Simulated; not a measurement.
# PbSe2: how the settings move a single-point run

Aim: see which settings change the result for PbSe2, by how much, and at what cost. The cell is built on a prototype (fluorite) and needn't be the phase found in nature.

Computed with an electronic-structure code (reference: DFT, HSE06, plane waves, PAW, unless a step's input says otherwise).

8 further runs of the same task are left out: 1 for a known fault of the program, 7 that didn't finish.

### 1 The structure to begin with

Symmetry: Fm-3m, No. 225, cubic system. Conventional cell: a = 7.073 Å, b = 7.073 Å, c = 7.073 Å, α = 90.00°, β = 90.00°, γ = 90.00°. Pb (site symmetry m-3m) is surrounded by 8 Se at 3.06 Å. Se (site symmetry -43m) has 4 Pb at 3.06 Å as nearest neighbours.

As a file:

```
Pb Se
1.0
     0.00000    3.53633    3.53633
     3.53633    0.00000    3.53633
     3.53633    3.53633    0.00000
Pb Se
1 2
Cartesian
  0.0000 0.0000 0.0000
  1.7682 1.7682 1.7682
  5.3045 5.3045 5.3045
```

### 2 Baseline

Input file input.yaml:

```yaml
crystal:
  lattice:
    - [0.0, 3.5363334643, 3.5363334643]
    - [3.5363334643, 0.0, 3.5363334643]
    - [3.5363334643, 3.5363334643, 0.0]
  atoms:
    - { symbol: Pb, position: [0.0, 0.0, 0.0] }
    - { symbol: Se, position: [0.25, 0.25, 0.25] }
    - { symbol: Se, position: [0.75, 0.75, 0.75] }
kpoints:
  mp_grid: { grid: [4, 4, 4] }
hamiltonian:
  xc: hse06
scf:
  occupations: { method: fermi_dirac, width: 0.02 }
  n_extra_bands: 4
output:
  forces: true
  stress: true
  eigenvalues: true
  write_density: true
  write_potential: true
  elf: true
  volumetric_format: npy
```

Launch:

```
> dft run input.yaml --threads 4 --pin off --max-ram 3686MiB --backend cpu --events-out ev --progress --plain --runs-dir out
```

The log of the run, cut to the lines that bear on the results:

```text
Warning: output.stress: scf.convergence.dr2_threshold = 1e-7 eV (the SCF's general default) is looser than the 3e-10 eV advised for a printed stress (1e-10 eV for each atom of the cell: 3). What an SCF threshold leaves in a stress goes as its square root, and in the free energy as the [...]
Warning: output.stress: scf.exx.energy_threshold = 1e-6 eV is looser than the 3e-8 eV advised for a stress under a hybrid functional (1e-8 eV for each atom of the cell: 3). Every SCF of the exchange loop can meet its threshold on dr2 while the loop round them stops early: no threshold on [...]
Warning: RAYON_NUM_THREADS=4 ignored (pool sized by the plan → 4); use --threads N
scf.n_extra_bands = 4 over 23 filled bands (N_el = 46.0): the run solves 27 bands
[...]
Pseudopotentials: kind: paw
Pseudopotential: Pb, paw, valence charge 14, recommended cutoff 420 eV (normal), Pb.paw
Pseudopotential: Se, paw, valence charge 16, recommended cutoff 420 eV (normal), Se.paw
Functional definition: HSE06
[...]
Crystal: 3 atoms, lattice volume = 88.448 Å³
Basis set: ecut = 420 eV, 1759 PW (Γ), exchange–correlation on 72×72×72 points (8 copies of the dense FFT grid, shifted against one another)
Bands: 27, of which v1, the nominal top of the filled ones, is band 23 counted from 1 (22 counted from 0)
Symmetry: 48 space group operations
Space group: Fm-3m (ITA 225), of the structure as read, at distance tolerance 4.5e-5 Å
k-points: 8 of 64
[...]
SCF iter   1: F=—  HF=-22844.188205 eV  |F-HF|=—  |Δ(HF+E_count)|=         —  Δρ=1.85e-3  dr2=1.48e-3  ethr=1.77e-3  ⟨swp⟩=6.0  Hψ=798  notcnv=0
[...]
Frozen-core exchange: fock
[...]
SCF 2 stopped early in 6 iterations: F = -22850.176037 eV  dr2 = 6.00e-6
hybrid outer 1: dexx = +9.448e-3 eV, tail = 9.44e-5 eV
[...]
Frozen-core exchange: fock
[...]
hybrid outer 2: dexx = +5.632e-6 eV, tail = 1.45e-7 eV, Δε = 3.41e-3 eV (about 5.79e-4 eV left of the loop's levels)
[...]
Frozen-core exchange: fock
[...]
SCF iter   2: F=-22850.176245 eV  HF=-22850.176245 eV  |F-HF|=1.09e-11  |Δ(HF+E_count)|=   2.62e-9  Δρ=9.48e-7  dr2=2.18e-9  ethr=6.68e-12  ⟨swp⟩=4.0  Hψ=659  notcnv=0
[...]
hybrid outer 3: dexx = +4.987e-9 eV, tail = 7.96e-9 eV, Δε = 1.39e-4 eV (about 1.87e-4 eV left of the loop's levels), ΔF = 1.85e-17 eV/Å (tail 1.23e-3)
hybrid SCF converged: 3 outer / 15 inner (+9 warm-up), last move |dexx| = 4.99e-9 eV, tail = 7.96e-9 eV
Stability not checked: this state was not tested for a lower state beside it, because the functional holds exact exchange (a hybrid, or Hartree-Fock), whose exchange loop this test does not read (fock_operator; see scf.lower_state_search)
Free energy (F): -22850.176245 eV
Frozen-core exchange: fock
[...]
E sigma→0 (E₀):  -22850.168439 eV
Entropy (-TS):   -0.015612 eV (-5.204 meV/atom)
Fermi energy:    6.766093 eV
[...]
--- Forces (eV/Å), atoms counted from 1 ---
  atom   1  Pb    -0.00000000     0.00000000     0.00000000
  atom   2  Se    -0.00000000    -0.00000000     0.00000000
  atom   3  Se     0.00000000     0.00000000     0.00000000
[...]
--- Stress (GPa, compression-positive) ---
       -0.590105      -0.000000       0.000000
       -0.000000      -0.590105       0.000000
       -0.000000       0.000000      -0.590105
  P = ⅓ Tr σ = -0.5901 GPa (-5.901 kbar)
--- Band table (eV; the first three rows and the last of 8) ---
  k-point 0: bands = ["-44.4009", "-44.4009", "-44.4009", "-44.4002", "-44.4002", "-44.3999", "-44.3999", "-44.3999", "-44.3972", "-44.3972", "-11.1928", "-11.1928", "-11.1928", "-11.1374", "-11.1374", "-7.9868", "-5.4525", "1.0130", "4.2937", "4.2937", "4.2937", "5.7017", "5.7017", [...]
[...]
```

It took 23 s on 4 threads of an Arm CPU, shared host; peak memory 1.2 GiB.

### 3 Variant: occupations.method cold, occupations.width 0.001

Changes to input.yaml since step 2:

```diff
@@ -14,3 +14,3 @@
 scf:
-  occupations: { method: fermi_dirac, width: 0.02 }
+  occupations: { method: cold, width: 0.001 }
   n_extra_bands: 4
@@ -20,5 +20 @@
   eigenvalues: true
-  write_density: true
-  write_potential: true
-  elf: true
-  volumetric_format: npy
```

Launch:

```
> dft run input.yaml --threads 4 --pin off --max-ram 3686MiB --backend cpu --events-out ev --progress --plain --runs-dir out
```

The log of the run, cut to the lines that bear on the results:

```text
Warning: output.stress: scf.convergence.dr2_threshold = 1e-7 eV (the SCF's general default) is looser than the 3e-10 eV advised for a printed stress (1e-10 eV for each atom of the cell: 3). What an SCF threshold leaves in a stress goes as its square root, and in the free energy as the [...]
Warning: output.stress: scf.exx.energy_threshold = 1e-6 eV is looser than the 3e-8 eV advised for a stress under a hybrid functional (1e-8 eV for each atom of the cell: 3). Every SCF of the exchange loop can meet its threshold on dr2 while the loop round them stops early: no threshold on [...]
Warning: RAYON_NUM_THREADS=4 ignored (pool sized by the plan → 4); use --threads N
scf.n_extra_bands = 4 over 23 filled bands (N_el = 46.0): the run solves 27 bands
[...]
[... 4 set-up lines as earlier in the session ...]
[...]
Crystal: 3 atoms, lattice volume = 88.448 Å³
Basis set: ecut = 420 eV, 1759 PW (Γ), exchange–correlation on 72×72×72 points (8 copies of the dense FFT grid, shifted against one another)
[...]
Frozen-core exchange: fock
[...]
SCF iter   6: F=-22850.165386 eV  HF=-22850.165386 eV  |F-HF|=1.61e-9  |Δ(HF+E_count)|=   6.18e-8  S|Δr|=    0.00e0  Δρ=2.57e-6  dr2=9.53e-9  ethr=1.01e-12 (applied; sched 1.00e-12)  ⟨swp⟩=5.2  Hψ=770  notcnv=0
[...]
hybrid outer 3: dexx = +3.320e-8 eV, tail = 2.34e-8 eV, Δε = 5.66e-4 eV (about 1.39e-4 eV left of the loop's levels)
hybrid SCF converged: 3 outer / 19 inner (+7 warm-up), last move |dexx| = 3.32e-8 eV, tail = 2.34e-8 eV
Stability not checked: this state was not tested for a lower state beside it, because the functional holds exact exchange (a hybrid, or Hartree-Fock), whose exchange loop this test does not read (fock_operator; see scf.lower_state_search)
Free energy (F): -22850.165386 eV
Frozen-core exchange: fock
[...]
E sigma→0 (E₀):  -22850.165351 eV
Entropy (-TS):   -0.000106 eV (-0.035 meV/atom)
Fermi energy:    6.769251 eV
[...]
--- Forces (eV/Å), atoms counted from 1 ---
  atom   1  Pb    -0.00000000     0.00000000    -0.00000000
  atom   2  Se     0.00000000     0.00000000    -0.00000000
  atom   3  Se    -0.00000000     0.00000000    -0.00000000
[...]
--- Stress (GPa, compression-positive) ---
        0.006441       0.000000      -0.000000
       -0.000000       0.006441       0.000000
       -0.000000      -0.000000       0.006441
  P = ⅓ Tr σ = 0.0064 GPa (0.064 kbar)
--- Band table (eV; the first three rows and the last of 8) ---
[... band rows left out ...]
[...]
```

Wall time 23 s (4 threads of an Arm CPU, shared host); peak memory 1.2 GiB.

Changing the smearing moves the energy by +1.0 meV/atom (σ→0 values), and the pressure goes from -0.6 to 0.0 GPa.

### 4 Side by side

| run | ending | energy change | pressure (GPa) | gap (eV) | force (eV/Å) | cycles | time |
| --- | --- | --- | --- | --- | --- | --- | --- |
| reference | converged | 0 | -0.6 | 0.00 | 0.00 | 24 | 23 s |
| 1: occupations.method cold, occupations.width 0.001 | converged | +1.0 meV/atom (σ→0) | 0.0 | 0.00 | 0.00 | 26 | 23 s |

Times don't compare one to one where runs were asked for different outputs or read a saved state (see the inputs); cycles may leave out searches for a lower state.

Residual by cycle in the longest SCF loop of each run; runs are numbered as in the table. The quantity is the density residual dr2, in eV.

```
cycle  reference    run 1
    1    0.00148  0.00424
    2     6.6e-4  0.00134
    3     8.0e-5   1.7e-4
    4     1.4e-5   6.7e-7
    5     6.1e-6   1.5e-7
    6     1.1e-6   6.8e-9
    7     1.3e-7  4.7e-10
    8     9.1e-9        -
    9    4.6e-10        -
```

Changing the smearing moves the energy by +1.0 meV/atom (σ→0 values), and the pressure goes from -0.6 to 0.0 GPa.
